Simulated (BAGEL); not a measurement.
# triplet CH4BFO: levels of theory compared

Aim: a comparison of 3 runs (UHF/3-21G, ROHF/6-31G*, UHF/6-31G*) of triplet CH4BFO. 

The calculation is run with BAGEL 1.2.2.

5 further runs of the same task are left out: 3 that didn't finish, 2 set aside as unsound or not needed.

## (1) The molecule

CH4BFO: 8 atoms, total charge 0, spin state triplet. SMILES of the parent species: `COBF`. Geometry: relaxed at PBE0-D4/def2-TZVP. This is one conformer, not always the lowest. That shape belongs to the parent species and isn't relaxed for this state.

Bond lengths: C1–O2 1.413 Å, O2–B3 1.339 Å, B3–F4 1.325 Å, C1–H5 1.093 Å, C1–H6 1.091 Å, C1–H7 1.091 Å, B3–H8 1.199 Å. Angles: C1–O2–B3 121.8°, O2–B3–F4 117.6°, O2–C1–H5 111.6°, O2–C1–H6 108.9°, O2–C1–H7 108.9°, O2–B3–H8 123.0°, F4–B3–H8 119.3°, H5–C1–H6 109.3°, H5–C1–H7 109.3°, H6–C1–H7 108.8°.

## (2) The energy at UHF/3-21G (density fitting with qzvpp-jkfit) (run 1)

The input, job.json:

```json
{ "bagel": [

{
  "title": "molecule",
  "basis": "3-21g",
  "df_basis": "qzvpp-jkfit",
  "angstrom": "true",
  "geometry": [
    { "atom": "C", "xyz": [      -0.192200,       1.053800,      -0.054400 ] },
    { "atom": "O", "xyz": [       0.124300,      -0.158000,      -0.708000 ] },
    { "atom": "B", "xyz": [       0.270900,      -1.305800,      -0.034500 ] },
    { "atom": "F", "xyz": [       0.567600,      -2.393000,      -0.730600 ] },
    { "atom": "H", "xyz": [      -0.296900,       0.914100,       1.025000 ] },
    { "atom": "H", "xyz": [      -1.128700,       1.440000,      -0.460100 ] },
    { "atom": "H", "xyz": [       0.601100,       1.777800,      -0.248400 ] },
    { "atom": "H", "xyz": [       0.145900,      -1.386100,       1.155100 ] }
  ]
},

{
  "title": "uhf",
  "nopen": 2
},

{
  "title": "print",
  "file": "orbitals.molden",
  "orbitals": "true"
}

]}
```

Launch:

```
$ BAGEL_NUM_THREADS=1 BAGEL job.json > job.out
```

Standard output:

```text
* using 1 threads per process

  ===============================================================
  ===============================================================

  *** Geometry ***

  { "atom" : "C", "xyz" : [     -0.363205,      1.991393,     -0.102801 ] },
  { "atom" : "O", "xyz" : [      0.234893,     -0.298577,     -1.337926 ] },
  { "atom" : "B", "xyz" : [      0.511927,     -2.467604,     -0.065196 ] },
  { "atom" : "F", "xyz" : [      1.072609,     -4.522115,     -1.380634 ] },
  { "atom" : "H", "xyz" : [     -0.561060,      1.727399,      1.936969 ] },
  { "atom" : "H", "xyz" : [     -2.132934,      2.721206,     -0.869463 ] },
  { "atom" : "H", "xyz" : [      1.135914,      3.359555,     -0.469408 ] },
  { "atom" : "H", "xyz" : [      0.275711,     -2.619349,      2.182823 ] },

  Number of auxiliary basis functions:      376

  Since a DF basis is specified, we compute 2- and 3-index integrals:
    o Being stored without compression. Storage requirement is 0.006 GB

  Number of basis functions:       44
  Number of electrons      :       32

    * METHOD: MOLECULE                             0.09

  *** Open-shell HF ***

  === Nuclear Repulsion ===
   113.0612883625

      * DIIS with orbital gradients will be used.

  === UHF iteration (3-21g) ===
      0       -237.47407372          0.05841646           0.03
      1       -237.62238014          0.03984216           0.03
      2       -237.67582417          0.02141696           0.04
      3       -237.69765079          0.00645548           0.03
      4       -237.70687340          0.00214261           0.03
      5       -237.70722531          0.00076003           0.03
      6       -237.70730472          0.00024004           0.03
      7       -237.70732224          0.00004492           0.03
      8       -237.70732501          0.00002257           0.03
      9       -237.70732639          0.00001128           0.03
     10       -237.70732685          0.00000375           0.03
     11       -237.70732688          0.00000176           0.04
     12       -237.70732689          0.00000130           0.03
     13       -237.70732689          0.00000113           0.03
     14       -237.70732689          0.00000103           0.03
     15       -237.70732689          0.00000088           0.03
     16       -237.70732689          0.00000060           0.03
     17       -237.70732689          0.00000033           0.03
     18       -237.70732690          0.00000011           0.03
     19       -237.70732690          0.00000005           0.03
     20       -237.70732690          0.00000003           0.03
     21       -237.70732690          0.00000001           0.03
     22       -237.70732690          0.00000001           0.03
    * SCF iteration converged.

    * S^2 (UHF) is 2.0200

    * Permanent dipole moment:
           (    0.576007,    -2.875544,    -0.077671) a.u.

    * METHOD: UHF                                  0.87

    * METHOD: PRINT                                0.00

  ===============================================================
```

Wall time 1.1 s (1 thread of Arm Neoverse V2, shared host).

## (3) A single-point energy at ROHF/6-31G(d) (density fitting with qzvpp-jkfit, spherical functions) (run 2)

The input, calc.json:

```json
{ "bagel": [

{
  "title": "molecule",
  "basis": "6-31gs.json",
  "df_basis": "qzvpp-jkfit",
  "angstrom": true,
  "geometry": [
    { "atom": "C", "xyz": [   -0.192200,    1.053800,   -0.054400 ] },
    { "atom": "O", "xyz": [    0.124300,   -0.158000,   -0.708000 ] },
    { "atom": "B", "xyz": [    0.270900,   -1.305800,   -0.034500 ] },
    { "atom": "F", "xyz": [    0.567600,   -2.393000,   -0.730600 ] },
    { "atom": "H", "xyz": [   -0.296900,    0.914100,    1.025000 ] },
    { "atom": "H", "xyz": [   -1.128700,    1.440000,   -0.460100 ] },
    { "atom": "H", "xyz": [    0.601100,    1.777800,   -0.248400 ] },
    { "atom": "H", "xyz": [    0.145900,   -1.386100,    1.155100 ] }
  ]
},
{
  "title": "rohf",
  "nopen": 2
},
{
  "title": "print",
  "file": "orbitals.molden",
  "orbitals": true
}

]}
```

The basis set 6-31G* is read from a file made from the Basis Set Exchange's data (not shown).

Launch:

```
$ BAGEL_NUM_THREADS=1 BAGEL calc.json > calc.out
```

Standard output:

```text
* using 1 threads per process

  ===============================================================
  ===============================================================

  *** Geometry ***

  { "atom" : "C", "xyz" : [     -0.363205,      1.991393,     -0.102801 ] },
  { "atom" : "O", "xyz" : [      0.234893,     -0.298577,     -1.337926 ] },
  { "atom" : "B", "xyz" : [      0.511927,     -2.467604,     -0.065196 ] },
  { "atom" : "F", "xyz" : [      1.072609,     -4.522115,     -1.380634 ] },
  { "atom" : "H", "xyz" : [     -0.561060,      1.727399,      1.936969 ] },
  { "atom" : "H", "xyz" : [     -2.132934,      2.721206,     -0.869463 ] },
  { "atom" : "H", "xyz" : [      1.135914,      3.359555,     -0.469408 ] },
  { "atom" : "H", "xyz" : [      0.275711,     -2.619349,      2.182823 ] },

  Number of auxiliary basis functions:      376

  Since a DF basis is specified, we compute 2- and 3-index integrals:
    o Being stored without compression. Storage requirement is 0.012 GB

  Number of basis functions:       64
  Number of electrons      :       32

    * METHOD: MOLECULE                             0.12

  *** Open-shell HF ***

  === Nuclear Repulsion ===
   113.0612883625

      * DIIS with orbital gradients will be used.

  === ROHF iteration (6-31gs.json) ===
      0       -238.65958278          0.05319261           0.05
      1       -238.83209638          0.04130500           0.05
      2       -238.91550507          0.02573372           0.05
      3       -238.97533646          0.00632154           0.05
      4       -238.98820174          0.00311009           0.05
      5       -238.99162812          0.00107858           0.05
      6       -238.99221456          0.00018035           0.05
      7       -238.99226620          0.00004761           0.06
      8       -238.99228405          0.00001715           0.05
      9       -238.99228297          0.00000700           0.06
     10       -238.99228312          0.00000282           0.05
     11       -238.99228320          0.00000118           0.05
     12       -238.99228318          0.00000057           0.06
     13       -238.99228321          0.00000040           0.05
     14       -238.99228321          0.00000034           0.05
     15       -238.99228322          0.00000031           0.06
     16       -238.99228322          0.00000026           0.05
     17       -238.99228322          0.00000018           0.05
     18       -238.99228322          0.00000013           0.06
     19       -238.99228322          0.00000008           0.06
     20       -238.99228322          0.00000004           0.06
     21       -238.99228322          0.00000002           0.06
     22       -238.99228322          0.00000001           0.06
    * SCF iteration converged.

    * S^2 (ROHF) is 2.0000

    * Permanent dipole moment:
           (    0.524488,    -2.713527,     0.088335) a.u.

    * METHOD: ROHF                                 1.36

    * METHOD: PRINT                                0.01

  ===============================================================
```

It took 1.6 s on 1 thread of Arm Neoverse V2, shared host.

## (4) The energy at UHF/6-31G(d) (density fitting with qzvpp-jkfit, spherical functions) (run 3)

The input, calc.json:

```json
{ "bagel": [

{
  "title": "molecule",
  "basis": "6-31gs.json",
  "df_basis": "qzvpp-jkfit",
  "angstrom": true,
  "geometry": [
    { "atom": "C", "xyz": [      -0.192200,       1.053800,      -0.054400 ] },
    { "atom": "O", "xyz": [       0.124300,      -0.158000,      -0.708000 ] },
    { "atom": "B", "xyz": [       0.270900,      -1.305800,      -0.034500 ] },
    { "atom": "F", "xyz": [       0.567600,      -2.393000,      -0.730600 ] },
    { "atom": "H", "xyz": [      -0.296900,       0.914100,       1.025000 ] },
    { "atom": "H", "xyz": [      -1.128700,       1.440000,      -0.460100 ] },
    { "atom": "H", "xyz": [       0.601100,       1.777800,      -0.248400 ] },
    { "atom": "H", "xyz": [       0.145900,      -1.386100,       1.155100 ] }
  ]
},

{ "title": "uhf", "nopen": 2 },

{ "title": "print", "file": "orbitals.molden", "orbitals": true }

]}
```

The basis set 6-31G* is read from a file made from the Basis Set Exchange's data (not shown).

Launch:

```
$ BAGEL_NUM_THREADS=1 BAGEL calc.json > calc.out
```

Standard output:

```text
* using 1 threads per process

  ===============================================================
  ===============================================================

  *** Geometry ***

  { "atom" : "C", "xyz" : [     -0.363205,      1.991393,     -0.102801 ] },
  { "atom" : "O", "xyz" : [      0.234893,     -0.298577,     -1.337926 ] },
  { "atom" : "B", "xyz" : [      0.511927,     -2.467604,     -0.065196 ] },
  { "atom" : "F", "xyz" : [      1.072609,     -4.522115,     -1.380634 ] },
  { "atom" : "H", "xyz" : [     -0.561060,      1.727399,      1.936969 ] },
  { "atom" : "H", "xyz" : [     -2.132934,      2.721206,     -0.869463 ] },
  { "atom" : "H", "xyz" : [      1.135914,      3.359555,     -0.469408 ] },
  { "atom" : "H", "xyz" : [      0.275711,     -2.619349,      2.182823 ] },

  Number of auxiliary basis functions:      376

  Since a DF basis is specified, we compute 2- and 3-index integrals:
    o Being stored without compression. Storage requirement is 0.012 GB

  Number of basis functions:       64
  Number of electrons      :       32

    * METHOD: MOLECULE                             0.11

  *** Open-shell HF ***

  === Nuclear Repulsion ===
   113.0612883625

      * DIIS with orbital gradients will be used.

  === UHF iteration (6-31gs.json) ===
      0       -238.65958278          0.05319261           0.05
      1       -238.84518914          0.04037559           0.05
      2       -238.93123830          0.02445602           0.05
      3       -238.98512582          0.00581215           0.05
      4       -238.99822402          0.00270246           0.05
      5       -239.00076901          0.00100575           0.05
      6       -239.00107342          0.00016373           0.05
      7       -239.00109611          0.00004034           0.05
      8       -239.00110029          0.00001532           0.05
      9       -239.00110233          0.00000715           0.05
     10       -239.00110308          0.00000375           0.05
     11       -239.00110334          0.00000228           0.05
     12       -239.00110344          0.00000120           0.05
     13       -239.00110345          0.00000061           0.05
     14       -239.00110345          0.00000043           0.05
     15       -239.00110345          0.00000037           0.05
     16       -239.00110345          0.00000033           0.05
     17       -239.00110345          0.00000027           0.05
     18       -239.00110345          0.00000017           0.05
     19       -239.00110345          0.00000008           0.05
     20       -239.00110345          0.00000004           0.05
     21       -239.00110345          0.00000001           0.05
     22       -239.00110345          0.00000001           0.06
    * SCF iteration converged.

    * S^2 (UHF) is 2.0235

    * Permanent dipole moment:
           (    0.525277,    -2.713541,     0.081247) a.u.

    * METHOD: UHF                                  1.32

    * METHOD: PRINT                                0.01

  ===============================================================
```

Wall time 1.6 s (1 thread of Arm Neoverse V2, shared host).

## (5) Overview of the runs

| run | level | energy (Eh) | dipole moment (D) | ⟨S²⟩ | wall time |
| --- | --- | --- | --- | --- | --- |
| 1 | UHF/3-21G (density fitting with qzvpp-jkfit) | -237.707327 | 7.46 | 2.020 | 1.1 s |
| 2 | ROHF/6-31G* (density fitting with qzvpp-jkfit, spherical functions) | -238.992283 | 7.03 | 2.000 | 1.6 s |
| 3 | UHF/6-31G* (density fitting with qzvpp-jkfit, spherical functions) | -239.001103 | 7.03 | 2.023 | 1.6 s |

## (6) What came out

```
            quantity          value
 run 3: total energy  -239.00110 Eh
run 3: dipole moment         7.03 D
         run 3: ⟨S²⟩          2.023
```

What this shows: The dipole moment (its size) runs from 7.03 D (UHF/6-31G*) to 7.46 D (UHF/3-21G). All runs together took 4.4 s, the longest 1.6 s.
